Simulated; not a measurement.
# Li2SeF: from a guess to a relaxed structure

Aim: relax a trial structure of Li2SeF and see where it ends.

Method: DFT PBE, scalar-relativistic, plane waves, PAW.

2 further runs of the same task are left out: 1 that didn't finish, 1 set aside as unsound or not needed.

## Step 1: Starting point

It takes space group R-3m (No. 166, trigonal). The conventional cell has a = 3.354 Å, b = 3.354 Å, c = 16.430 Å, α = 90.00°, β = 90.00°, γ = 120.00°. Li (site symmetry 3m) is surrounded by 3 Se at 2.37 Å and 3 F at 2.37 Å. Around Se (site symmetry -3m) lie 6 Li at 2.37 Å. F (site symmetry -3m) has 6 Li at 2.37 Å as nearest neighbours.

As a file:

```xyz
4
Lattice="1.6769 0.9682 5.4767 -1.6769 0.9682 5.4767 0.0000 -1.9363 5.4767" Properties=species:S:1:pos:R:3 pbc="T T T"
Li    0.0000    0.0000    4.1076
Li    0.0000    0.0000   12.3227
Se    0.0000    0.0000    8.2151
F     0.0000    0.0000    0.0000
```

Recipe of the guess: ordered mixture on the anion sites of rock salt (R-3m, No. 166). The dimensions are guesses.

## Step 2: A first look at the guess

Input file input.yaml:

```yaml
crystal:
  lattice:
    - [1.67690373, 0.96816082, 5.47674465]
    - [-1.67690373, 0.96816082, 5.47674465]
    - [0.0, -1.93632164, 5.47674465]
  atoms:
    - { symbol: Li, position: [0.25, 0.25, 0.25] }
    - { symbol: Li, position: [0.75, 0.75, 0.75] }
    - { symbol: Se, position: [0.5, 0.5, 0.5] }
    - { symbol: F, position: [0.0, 0.0, 0.0] }
basis:
  ecutwfc: 420
kpoints:
  mp_grid: { grid: [6, 6, 6] }
hamiltonian:
  xc: pbe
scf:
  occupations: { method: gaussian, width: 0.1 }
  lower_state_search: "off"
output:
  forces: true
  stress: true
  eigenvalues: true
```

Command:

```console
$ dft run input.yaml --threads 1 --pin off --max-ram 2560MiB --backend cpu --events-out ev --progress --plain --runs-dir out
```

The log of the run, cut to the lines that bear on the results:

```text
Warning: RAYON_NUM_THREADS=1 ignored (pool sized by the plan → 1); use --threads N
[...]
Pseudopotentials: kind: paw
Pseudopotential: Li, paw, valence charge 3, recommended cutoff 420 eV (normal), Li.paw
Pseudopotential: Se, paw, valence charge 16, recommended cutoff 420 eV (normal), Se.paw
Pseudopotential: F, paw, valence charge 7, recommended cutoff 420 eV (normal), F.paw
Functional definition: PBE
[...]
Crystal: 4 atoms, lattice volume = 53.349 Å³
Basis set: ecut = 420 eV, 1075 PW (Γ), FFT grids on a1−a3, a2−a3, a3, exchange–correlation on 48×48×80 points (8 copies of the dense FFT grid, shifted against one another)
Bands: 19, of which v1, the nominal top of the filled ones, is band 15 counted from 1 (14 counted from 0)
[...]
Entropy (-TS):   -0.012132 eV (-3.033 meV/atom)
Fermi energy:    4.142252 eV
[...]
--- Forces (eV/Å), atoms counted from 1 ---
  atom   1  Li     0.00000000     0.00000000     2.38541990
  atom   2  Li     0.00000000    -0.00000000    -2.38541990
  atom   3  Se    -0.00000000     0.00000000     0.00000000
  atom   4  F     -0.00000000     0.00000000    -0.00000000
[...]
--- Stress (GPa, compression-positive) ---
        1.932044       0.000000       0.000000
        0.000000       1.932044       0.000000
        0.000000       0.000000      11.866409
  P = ⅓ Tr σ = 5.2435 GPa (52.435 kbar)
--- Band table (eV; the first three rows and the last of 32) ---
  k-point 0: bands = ["-42.3576", "-42.3576", "-42.1854", "-42.1854", "-42.1224", "-39.7712", "-39.7625", "-16.1545", "-8.5649", "0.8821", "2.7209", "2.7209", "3.8343", "5.7185", "5.7185", "9.1124", "12.4286", "13.6136", "13.6136"]
[...]
```

Wall time 2 s (1 thread of Arm Neoverse V1, shared host); peak memory 0.32 GiB.

The probe gives pressure 5.2 GPa, largest force 2.39 eV/Å, gap on this mesh none (metal). A cheap, loose relaxation comes first.

## Step 3: Spin check on a coarse mesh

Edit input.yaml of step 2 so:

```diff
@@ -9,3 +9,3 @@
     - { symbol: Se, position: [0.5, 0.5, 0.5] }
-    - { symbol: F, position: [0.0, 0.0, 0.0] }
+    - { symbol: F, position: [0.0, 0.0, 0.0], spin: 1.0 }
 basis:
@@ -23 +23,4 @@
   eigenvalues: true
+  populations: true
+magnetization:
+  spin_polarized: true
```

Command:

```console
$ dft run input.yaml --threads 1 --pin off --max-ram 2560MiB --backend cpu --events-out ev --progress --plain --runs-dir out
```

The log of the run, cut to the lines that bear on the results:

```text
[...]
SCF converged after 22 iterations
Magnetization: 0.0776 μB (14.5388 up, 14.4612 down)
Absolute magnetization: 0.0784 μB (∫|ρ↑−ρ↓|, with the PAW one-centre terms)
Spin contamination: 0.0000 ħ² per cell (⟨S²⟩ above its minimum at these occupations)
[...]
  k-point 0 ↑: bands = ["-42.3644", "-42.3644", "-42.1899", "-42.1899", "-42.1261", "-39.7719", "-39.7632", "-16.1558", "-8.5950", "0.8754", "2.7200", "2.7200", "3.8247", "5.6805", "5.6805", "9.1108", "12.4162", "13.5903", "13.5903"]
[...]
--- Löwdin populations: 4 sites ---
  site symbol       q [e]    m [muB]
     0     Li      2.2848    -0.0002
     1     Li      2.2848    -0.0002
     2     Se     16.5812     0.0734
     3      F      7.7052     0.0032
  spilling = 0.004967 (of n_electrons = 29.000000)
```

Wall time 9 s (1 thread of Arm Neoverse V1, shared host); peak memory 0.34 GiB.

Site by site:

| atom | Löwdin electrons |
| --- | --- |
| Li1 | 2.28 |
| Li2 | 2.28 |
| Se3 | 16.58 |
| F4 | 7.71 |

The same cell is solved with trial moments on F. The largest site moment that stays is 0.04 μB and the cell's total 0.08 μB. The workflow keeps spin only above 0.25 μB on a site, so the next run goes without spin.

## Step 4: Coarse relaxation

Edit input.yaml of step 3 so:

```diff
@@ -9,3 +9,3 @@
     - { symbol: Se, position: [0.5, 0.5, 0.5] }
-    - { symbol: F, position: [0.0, 0.0, 0.0], spin: 1.0 }
+    - { symbol: F, position: [0.0, 0.0, 0.0] }
 basis:
@@ -23,4 +23,6 @@
   eigenvalues: true
-  populations: true
-magnetization:
-  spin_polarized: true
+relax:
+  adjacent_minimum: "off"
+  f_tol: 0.04
+  max_steps: 70
+  cell: { stress_tol: 0.4 }
```

Command:

```console
$ dft run input.yaml --threads 1 --pin off --max-ram 2560MiB --backend cpu --events-out ev --progress --plain --runs-dir out
```

The log of the run:

```text
Warning: RAYON_NUM_THREADS=1 ignored (pool sized by the plan → 1); use --threads N
basis.fft_grid_basis auto: the FFT boxes are laid along the combinations [[1, 0, -1], [0, 1, -1], [0, 0, 1]] of the cell's own vectors, 3.354, 3.354 and 5.809 Å long. The dense box has 24×24×40 points. Along the cell's own vectors, as sized, it would have 40×40×40, 2.78 times as many. Of the 12 symmetry operations that the crystal satisfies within crystal.symmetry.tolerance (time reversal apart; of a slab, those that keep its plane) the dense box along the cell's own vectors carries 12, and the one as laid loses 8 of those. basis.fft_grid_basis: typed keeps the cell's own vectors: state it where this run's energies or levels are differenced outside the engine with another run's, or held beside a run that keeps those vectors.
Engine: dft, aarch64-unknown-linux-gnu
[... 5 set-up lines as earlier in the session ...]
  parameter kappa = 0.804
  parameter beta = 0.06672455060314922
  exchange = pbe_x(kappa = kappa, mu = beta*pi^2/3)
  correlation = pbe_c(beta = beta)
Crystal: 4 atoms, lattice volume = 53.349 Å³
Basis set: ecut = 420 eV, 1075 PW (Γ), FFT grids on a1−a3, a2−a3, a3, exchange–correlation on 48×48×80 points (8 copies of the dense FFT grid, shifted against one another)
Bands: 19, of which v1, the nominal top of the filled ones, is band 15 counted from 1 (14 counted from 0)
Symmetry: 12 space group operations
Space group: R-3m (ITA 166), of the structure as read, at distance tolerance 3.8e-5 Å
k-points: 32 of 216
Non-local potential: Li, projectors of the file, l = 0: 3, l = 1: 2, l = 2: 1
Non-local potential: Se, projectors of the file, l = 0: 2, l = 1: 2, l = 2: 3, l = 3: 1
Non-local potential: F, projectors of the file, l = 0: 2, l = 1: 2, l = 2: 1
PAW form: soft (Blöchl's): semilocal exchange-correlation on the pseudo side does not see the compensation charge
PAW one-centre angular grid: Li, 110 points (default); XC on 64 Gauss nodes
PAW one-centre angular grid: Se, 590 points (default); XC on 64 Gauss nodes
PAW one-centre angular grid: F, 110 points (default); XC on 64 Gauss nodes
Initial density: superposition of atomic densities (neutral atoms: chi_scale 0, normalization atom), corrected by the library's trained network
Initial wavefunctions: pseudopotential atomic-orbital guess
Functional: x = pbe(κ = 0.804, μ = 0.2195149727645171), c = pbe(β = 0.06672455060314922)
SCF iter   1: F=—  HF=-6689.865216 eV  |F-HF|=—  |Δ(HF+E_count)|=         —  Δρ=2.12e-3  dr2=2.38e-3  ethr=1.77e-3  ⟨swp⟩=5.2  Hψ=2833  notcnv=0
preconditioner: auto → LDOS  [metal: Δε(μ)=0.023 eV  Ē_g=11.262 eV  σ=0.100 eV  W_gap=0.13  n_scr=16 (ndim 8)  ℏωp=18.3 eV  f_vac=0.020  D(μ)=2.44/eV (n_scr^D=22)  β→1.0]
SCF iter   2: F=—  HF=-6689.864927 eV  |F-HF|=—  |Δ(HF+E_count)|=   2.89e-4  Δρ=9.79e-4  dr2=4.86e-4  ethr=8.20e-6  ⟨swp⟩=2.6  Hψ=1322  notcnv=0
SCF iter   3: F=—  HF=-6689.864743 eV  |F-HF|=—  |Δ(HF+E_count)|=   1.84e-4  Δρ=5.30e-4  dr2=1.22e-4  ethr=1.68e-6  ⟨swp⟩=2.0  Hψ=1053  notcnv=0  defer=1
SCF iter   4: F=—  HF=-6689.864713 eV  |F-HF|=—  |Δ(HF+E_count)|=   2.91e-5  Δρ=1.33e-4  dr2=1.33e-5  ethr=4.22e-7  ⟨swp⟩=2.7  Hψ=980  notcnv=0
SCF iter   5: F=—  HF=-6689.864688 eV  |F-HF|=—  |Δ(HF+E_count)|=   2.55e-5  Δρ=6.43e-5  dr2=2.27e-6  ethr=4.58e-8  ⟨swp⟩=2.0  Hψ=673  notcnv=0
SCF iter   6: F=—  HF=-6689.864688 eV  |F-HF|=—  |Δ(HF+E_count)|=   8.30e-8  Δρ=2.28e-5  dr2=1.86e-7  ethr=7.82e-9  ⟨swp⟩=2.1  Hψ=799  notcnv=0
SCF iter   7: F=-6689.864688 eV  HF=-6689.864688 eV  |F-HF|=2.93e-8  |Δ(HF+E_count)|=   3.13e-9  Δρ=7.43e-6  dr2=3.57e-8  ethr=3.45e-10  ⟨swp⟩=5.1  Hψ=2347  notcnv=0
SCF 1 converged in 7 iterations: F = -6689.864688 eV  dr2 = 3.57e-8
relax step   1: F+E_penalty+E_count = -6689.86468790 eV  Δ(F+E_penalty+E_count) = +0.000e0 eV  max|allowed force component| = 2.385e0 eV/Å  Δτ_max = 0.0000 Å  P = +5.243 GPa  Ω = 53.349 Å³  (7 SCF iters, dr2 threshold 1.00e-7 eV, accepted)
Crystal: 4 atoms, lattice volume = 53.809 Å³
Basis set: ecut = 420 eV, 1051 PW (Γ), FFT grids on a1−a3, a2−a3, a3, exchange–correlation on 48×48×80 points (8 copies of the dense FFT grid, shifted against one another)
Initial density: handed on by an earlier stage of this run
Initial wavefunctions: those handed on with the density
iter 1 solved again at ethr=2.45e-4 eV; its pass at ethr=3.10e-3 eV (dr2=7.10e-2 eV) is discarded
SCF iter   1: F=—  HF=-6690.650941 eV  |F-HF|=—  |Δ(HF+E_count)|=         —  Δρ=1.52e-2  dr2=7.06e-2  ethr=2.45e-4  ⟨swp⟩=1.0  Hψ=3467  notcnv=0
preconditioner: auto → Kerker (q_TF=auto, 2.461 Å⁻¹)  [metal: Δε(μ)=0.080 eV  Ē_g=11.430 eV  σ=0.100 eV  W_gap=0.42  n_scr=16 (ndim 8)  ℏωp=18.3 eV  f_vac=0.003  D(μ)=1.84/eV (n_scr^D=16)]
SCF iter   2: F=—  HF=-6690.665640 eV  |F-HF|=—  |Δ(HF+E_count)|=   1.47e-2  Δρ=8.87e-3  dr2=3.37e-2  ethr=2.44e-4  ⟨swp⟩=1.5  Hψ=632  notcnv=0
SCF iter   3: F=—  HF=-6690.669864 eV  |F-HF|=—  |Δ(HF+E_count)|=   4.22e-3  Δρ=2.39e-3  dr2=8.41e-3  ethr=1.16e-4  ⟨swp⟩=2.2  Hψ=795  notcnv=0
SCF iter   4: F=—  HF=-6690.667722 eV  |F-HF|=—  |Δ(HF+E_count)|=   2.14e-3  Δρ=1.46e-3  dr2=3.58e-3  ethr=2.90e-5  ⟨swp⟩=2.1  Hψ=1036  notcnv=0  defer=1
SCF iter   5: F=—  HF=-6690.666352 eV  |F-HF|=—  |Δ(HF+E_count)|=   1.37e-3  Δρ=5.19e-4  dr2=2.44e-4  ethr=1.23e-5  ⟨swp⟩=2.5  Hψ=1035  notcnv=0  defer=1
SCF iter   6: F=—  HF=-6690.666476 eV  |F-HF|=—  |Δ(HF+E_count)|=   1.24e-4  Δρ=2.80e-4  dr2=3.84e-5  ethr=8.42e-7  ⟨swp⟩=2.0  Hψ=1088  notcnv=0  defer=1
SCF iter   7: F=—  HF=-6690.666470 eV  |F-HF|=—  |Δ(HF+E_count)|=   5.96e-6  Δρ=1.19e-4  dr2=7.76e-6  ethr=1.32e-7  ⟨swp⟩=2.0  Hψ=1053  notcnv=0  defer=1
SCF iter   8: F=—  HF=-6690.666477 eV  |F-HF|=—  |Δ(HF+E_count)|=   6.78e-6  Δρ=3.61e-5  dr2=8.69e-7  ethr=2.67e-8  ⟨swp⟩=2.0  Hψ=807  notcnv=0  defer=1
SCF iter   9: F=-6690.666478 eV  HF=-6690.666478 eV  |F-HF|=2.02e-8  |Δ(HF+E_count)|=   8.53e-7  Δρ=7.57e-6  dr2=3.48e-8  ethr=1.38e-9  ⟨swp⟩=5.9  Hψ=2740  notcnv=0
SCF 2 converged in 9 iterations: F = -6690.666478 eV  dr2 = 3.48e-8
relax step   2: F+E_penalty+E_count = -6690.66647761 eV  Δ(F+E_penalty+E_count) = -8.018e-1 eV  max|allowed force component| = 1.204e0 eV/Å  Δτ_max = 0.1950 Å  P = +0.923 GPa  Ω = 53.809 Å³  energy of the carried Pulay correction = -6.310e-4 eV  (9 SCF iters, dr2 threshold 4.00e-7 eV, accepted)
Crystal: 4 atoms, lattice volume = 52.511 Å³
Basis set: ecut = 420 eV, 1039 PW (Γ), FFT grids on a1−a3, a2−a3, a3, exchange–correlation on 48×48×80 points (8 copies of the dense FFT grid, shifted against one another)
iter 1 solved again at ethr=1.22e-4 eV; its pass at ethr=3.10e-3 eV (dr2=3.54e-2 eV) is discarded
SCF iter   1: F=—  HF=-6691.052583 eV  |F-HF|=—  |Δ(HF+E_count)|=         —  Δρ=1.30e-2  dr2=3.58e-2  ethr=1.22e-4  ⟨swp⟩=1.9  Hψ=3847  notcnv=0
preconditioner: auto → none  [insulator: Δε(μ)=0.207 eV  Ē_g=11.658 eV  σ=0.100 eV  W_gap=0.73  n_scr=16 (ndim 8)  ℏωp=18.5 eV  f_vac=0.000  D(μ)=1.21/eV (n_scr^D=2)  ε∞_Penn≈3.5]
SCF iter   2: F=—  HF=-6691.066497 eV  |F-HF|=—  |Δ(HF+E_count)|=   1.39e-2  Δρ=6.33e-3  dr2=7.81e-3  ethr=1.22e-4  ⟨swp⟩=2.0  Hψ=692  notcnv=0
SCF iter   3: F=—  HF=-6691.073089 eV  |F-HF|=—  |Δ(HF+E_count)|=   6.59e-3  Δρ=5.39e-4  dr2=6.48e-5  ethr=2.69e-5  ⟨swp⟩=2.4  Hψ=1037  notcnv=0
SCF iter   4: F=—  HF=-6691.073098 eV  |F-HF|=—  |Δ(HF+E_count)|=   9.64e-6  Δρ=1.44e-4  dr2=8.34e-6  ethr=2.24e-7  ⟨swp⟩=2.0  Hψ=1058  notcnv=0
SCF iter   5: F=—  HF=-6691.073100 eV  |F-HF|=—  |Δ(HF+E_count)|=   1.26e-6  Δρ=5.84e-5  dr2=1.21e-6  ethr=2.88e-8  ⟨swp⟩=2.0  Hψ=1064  notcnv=0
SCF iter   6: F=-6691.073100 eV  HF=-6691.073100 eV  |F-HF|=1.99e-8  |Δ(HF+E_count)|=   1.81e-7  Δρ=8.18e-6  dr2=2.10e-8  ethr=1.38e-9  ⟨swp⟩=7.1  Hψ=3056  notcnv=0
SCF 3 converged in 6 iterations: F = -6691.073100 eV  dr2 = 2.10e-8
relax step   3: F+E_penalty+E_count = -6691.07309992 eV  Δ(F+E_penalty+E_count) = -4.066e-1 eV  max|allowed force component| = 1.207e-1 eV/Å  Δτ_max = 0.1626 Å  P = -0.136 GPa  Ω = 52.511 Å³  energy of the carried Pulay correction = +1.166e-3 eV  (6 SCF iters, dr2 threshold 4.00e-7 eV, accepted)
[... 12 lines left out ...]
relax step   4: F+E_penalty+E_count = -6691.11163453 eV  Δ(F+E_penalty+E_count) = -3.853e-2 eV  max|allowed force component| = 1.636e-1 eV/Å  Δτ_max = 0.0296 Å  P = +0.350 GPa  Ω = 51.642 Å³  energy of the carried Pulay correction = +2.395e-3 eV  (6 SCF iters, dr2 threshold 4.00e-7 eV, accepted)
[... 11 lines left out ...]
relax step   5: F+E_penalty+E_count = -6691.11573675 eV  Δ(F+E_penalty+E_count) = -4.102e-3 eV  max|allowed force component| = 7.367e-3 eV/Å  Δτ_max = 0.0218 Å  P = -0.162 GPa  Ω = 52.217 Å³  energy of the carried Pulay correction = +1.579e-3 eV  (6 SCF iters, dr2 threshold 4.00e-7 eV, accepted)
[... 12 lines left out ...]
relax step   6: F+E_penalty+E_count = -6691.13151956 eV  Δ(F+E_penalty+E_count) = -1.578e-2 eV  max|allowed force component| = 5.715e-3 eV/Å  Δτ_max = 0.0000 Å  P = +0.225 GPa  Ω = 52.217 Å³  stress off target by 1.14e0 GPa  SCF on the basis re-selected at this cell (its energy is not comparable with the rows above)  (6 SCF iters)
[... 14 lines left out ...]
relax step   7: F+E_penalty+E_count = -6691.13343528 eV  Δ(F+E_penalty+E_count) = -1.916e-3 eV  max|allowed force component| = 4.082e-3 eV/Å  Δτ_max = 0.0040 Å  P = +0.097 GPa  Ω = 52.384 Å³  energy of the carried Pulay correction = -2.596e-4 eV  (6 SCF iters, dr2 threshold 4.00e-7 eV, accepted)
iter 1 solved again at ethr=1.62e-7 eV; its pass at ethr=3.10e-3 eV (dr2=4.69e-5 eV) is discarded
SCF iter   1: F=—  HF=-6691.133541 eV  |F-HF|=—  |Δ(HF+E_count)|=         —  Δρ=1.75e-4  dr2=5.27e-7  ethr=1.62e-7  ⟨swp⟩=2.3  Hψ=3859  notcnv=0
preconditioner: auto → none  [insulator: Δε(μ)=0.298 eV  Ē_g=11.694 eV  σ=0.100 eV  W_gap=0.76  n_scr=16 (ndim 8)  ℏωp=18.5 eV  f_vac=0.001  D(μ)=1.18/eV (n_scr^D=2)  ε∞_Penn≈3.5]
SCF iter   2: F=—  HF=-6691.133701 eV  |F-HF|=—  |Δ(HF+E_count)|=   1.61e-4  Δρ=8.70e-5  dr2=1.23e-7  ethr=1.82e-9  ⟨swp⟩=2.0  Hψ=902  notcnv=0
SCF iter   3: F=—  HF=-6691.133759 eV  |F-HF|=—  |Δ(HF+E_count)|=   5.83e-5  Δρ=8.29e-6  dr2=9.25e-9  ethr=4.24e-10  ⟨swp⟩=2.0  Hψ=884  notcnv=0
iter 4 did not close the SCF: its close was put off for the readings that it lacked (scf_convergence_deferred on its scf_iter line)
SCF iter   4: F=-6691.133760 eV  HF=-6691.133760 eV  |F-HF|=2.37e-9  |Δ(HF+E_count)|=   2.93e-7  Δρ=8.43e-7  dr2=1.27e-10  ethr=3.19e-11  ⟨swp⟩=2.0  Hψ=799  notcnv=0
iter 5 did not close the SCF: its close was put off for the readings that it lacked (scf_convergence_deferred on its scf_iter line)
SCF iter   5: F=-6691.133760 eV  HF=-6691.133760 eV  |F-HF|=2.55e-11  |Δ(HF+E_count)|=   2.42e-9  Δρ=1.17e-7  dr2=3.09e-12  ethr=1.00e-12  ⟨swp⟩=2.0  Hψ=806  notcnv=0
SCF iter   6: F=-6691.133760 eV  HF=-6691.133760 eV  |F-HF|=9.09e-13  |Δ(HF+E_count)|=  2.55e-11  Δρ=2.44e-8  dr2=2.21e-13  ethr=1.00e-12  ⟨swp⟩=2.0  Hψ=1499  notcnv=0
SCF 8 converged in 6 iterations: F = -6691.133760 eV  dr2 = 2.21e-13
relax step   8: F+E_penalty+E_count = -6691.13375975 eV  Δ(F+E_penalty+E_count) = -3.245e-4 eV  max|allowed force component| = 4.199e-3 eV/Å  Δτ_max = 0.0000 Å  P = +0.108 GPa  Ω = 52.384 Å³  stress off target by 2.17e-1 GPa  SCF on the basis re-selected at this cell (its energy is not comparable with the rows above)  (6 SCF iters)
basis re-selected at this cell: Δ(F+E_penalty+E_count) = -3.245e-4 eV, ΔP = +0.011 GPa vs the last step (what re-selecting the basis moved, of the pressure what is left beyond the Pulay correction that the steps carried, after the strain that the cell walked since its last selection, with what the two solves' SCF thresholds leave and, on support functions, any second-order correction that the steps lacked; it is no measure of the basis error at this ecutwfc). This SCF's stress stands 2.17e-1 GPa from its target on what of the cell is left free (relax.cell.stress_tol is 4.00e-1 GPa) and its largest allowed force component is 4.20e-3 eV/Å (relax.f_tol is 4.00e-2 eV/Å): within both
SCF converged after 6 iterations
Free energy (F): -6691.133760 eV
Harris-Foulkes:  -6691.133760 eV  (|F-HF|=9.09e-13)
Internal energy: -6691.127861 eV  (E = F + TS)
E sigma→0 (E₀):  -6691.130810 eV
Entropy (-TS):   -0.005899 eV (-1.475 meV/atom)
Fermi energy:    6.672784 eV
--- Per-component energies (eV) ---
  E_band       = -590.187975
  E_kinetic    = 370.015920
  E_local      = -3287.488784  (includes V_loc(G=0)·N_el)
  E_nonlocal   = -588.560193
  E_hartree    = 1509.360877
  E_xc         = -207.109021
  E_vxc        = -230.231853  (∫ρ·V_xc dr)
  E_paw        = -2153.819362  (= ΣΔE_a)
  E_vpaw       = 127.353840  (= ΣTr[D̂ρ^β])
  E_aug_tail   = 0.001315  (compensation charges beyond the density's cutoff)
  E_ewald      = -2333.528614
  E_smearing   = -0.005899  (= −TS)
  E_closure    = -0.000000  (closes the sum)
  Σ components = -6691.133760   (vs F -6691.133760, Δ=0.00e0)
--- Forces (eV/Å), atoms counted from 1 ---
  atom   1  Li     0.00000000     0.00000000     0.00419919
  atom   2  Li     0.00000000    -0.00000000    -0.00419919
  atom   3  Se     0.00000000     0.00000000    -0.00000000
  atom   4  F     -0.00000000     0.00000000     0.00000000
  max |Σ_I F_I| component: 8.67e-19 eV/Å
--- Stress (GPa, compression-positive) ---
        0.053662      -0.000000       0.000000
       -0.000000       0.053662       0.000000
        0.000000       0.000000       0.217130
  P = ⅓ Tr σ = 0.1082 GPa (1.082 kbar)
--- Band table (eV; the first three rows and the last of 32) ---
  k-point 0: bands = ["-40.8131", "-40.8131", "-40.7151", "-40.7151", "-40.6837", "-39.6311", "-39.6111", "-17.8700", "-7.4471", "0.0821", "1.1671", "1.1671", "3.0715", "8.8640", "8.9048", "8.9048", "13.7768", "16.2608", "16.7240"]
  k-point 1: bands = ["-40.8131", "-40.8112", "-40.7159", "-40.7153", "-40.6827", "-39.6271", "-39.6095", "-17.8303", "-7.0426", "0.2124", "0.7427", "1.0756", "3.3123", "6.4580", "8.2725", "9.4562", "14.3249", "15.5970", "16.1597"]
  k-point 2: bands = ["-40.8132", "-40.8075", "-40.7174", "-40.7156", "-40.6806", "-39.6182", "-39.6072", "-17.7489", "-6.0045", "-0.0149", "0.5129", "0.8984", "3.0349", "3.9208", "7.3111", "10.7747", "12.8414", "13.6680", "14.7287"]
  k-point 31: bands = ["-40.8131", "-40.8131", "-40.7151", "-40.7151", "-40.6837", "-39.6310", "-39.6112", "-17.8698", "-7.4653", "0.5358", "1.1669", "1.1669", "2.3170", "8.8972", "8.8972", "10.1413", "11.9808", "15.6558", "17.6335"]
--- Relaxed structure (6 steps of the walk, 6 accepted, 2 SCFs on fresh bases) ---
  F+E_penalty+E_count = -6691.13375975 eV   max|allowed force component| = 4.199e-3 eV/Å   (the final SCF, on the basis selected at the relaxed cell)
  cell:  # Å, volume = 52.3838 Å³
    - [1.5681775001299036, 0.9053877018371141, 6.149161946712392]
    - [-1.5681775001299036, 0.9053877018371141, 6.149161946712392]
    - [1.016519735352817e-33, -1.810775403674228, 6.149161946712392]
  atoms:
    - { symbol: Li, position: [0.27199901334124515, 0.27199901334124515, 0.27199901334124515] }
    - { symbol: Li, position: [0.7280009866587546, 0.7280009866587546, 0.7280009866587547] }
    - { symbol: Se, position: [0.49999999999999994, 0.49999999999999994, 0.49999999999999994] }
    - { symbol: F, position: [3.563364800062213e-19, 3.563364800062213e-19, 3.563364800062228e-19] }
```

Wall time 18 s (1 thread of Arm Neoverse V1, shared host); peak memory 0.34 GiB.

Step by step:

| step | energy from step 1 (eV/cell) | largest force component (eV/Å) | pressure (GPa) | volume (Å³) |
| --- | --- | --- | --- | --- |
| 1 | 0.0000 | 2.3854 | 5.24 | 53.35 |
| 2 | -0.8018 | 1.2041 | 0.92 | 53.81 |
| 3 | -1.2084 | 0.1207 | -0.14 | 52.51 |
| 4 | -1.2469 | 0.1636 | 0.35 | 51.64 |
| 5 | -1.2510 | 0.0074 | -0.16 | 52.22 |
| 6 | -1.2668 | 0.0057 | 0.23 | 52.22 |
| 7 | -1.2687 | 0.0041 | 0.10 | 52.38 |
| 8 | -1.2691 | 0.0042 | 0.11 | 52.38 |

Step 1 is the start. Steps 6, 8 each repeat the geometry before them on a plane-wave basis chosen anew, so the energy can jump there without any move.

Lengths and angles in the start's conventional setting:

|  | before | after | change |
| --- | --- | --- | --- |
| a (Å) | 3.354 | 3.136 | -6.5 % |
| b (Å) | 3.354 | 3.136 | -6.5 % |
| c (Å) | 16.430 | 18.447 | +12.3 % |
| volume (Å³/atom) | 13.34 | 13.10 | -1.8 % |
| shortest distance (Å) | 2.371 | 2.135 | -10.0 % |
| space group (0.01 Å) | R-3m | R-3m | same |

Forces and stress were held to the start's 12 operations: a distortion of lower symmetry was not tested.

(Continued in part 2 of 2.)
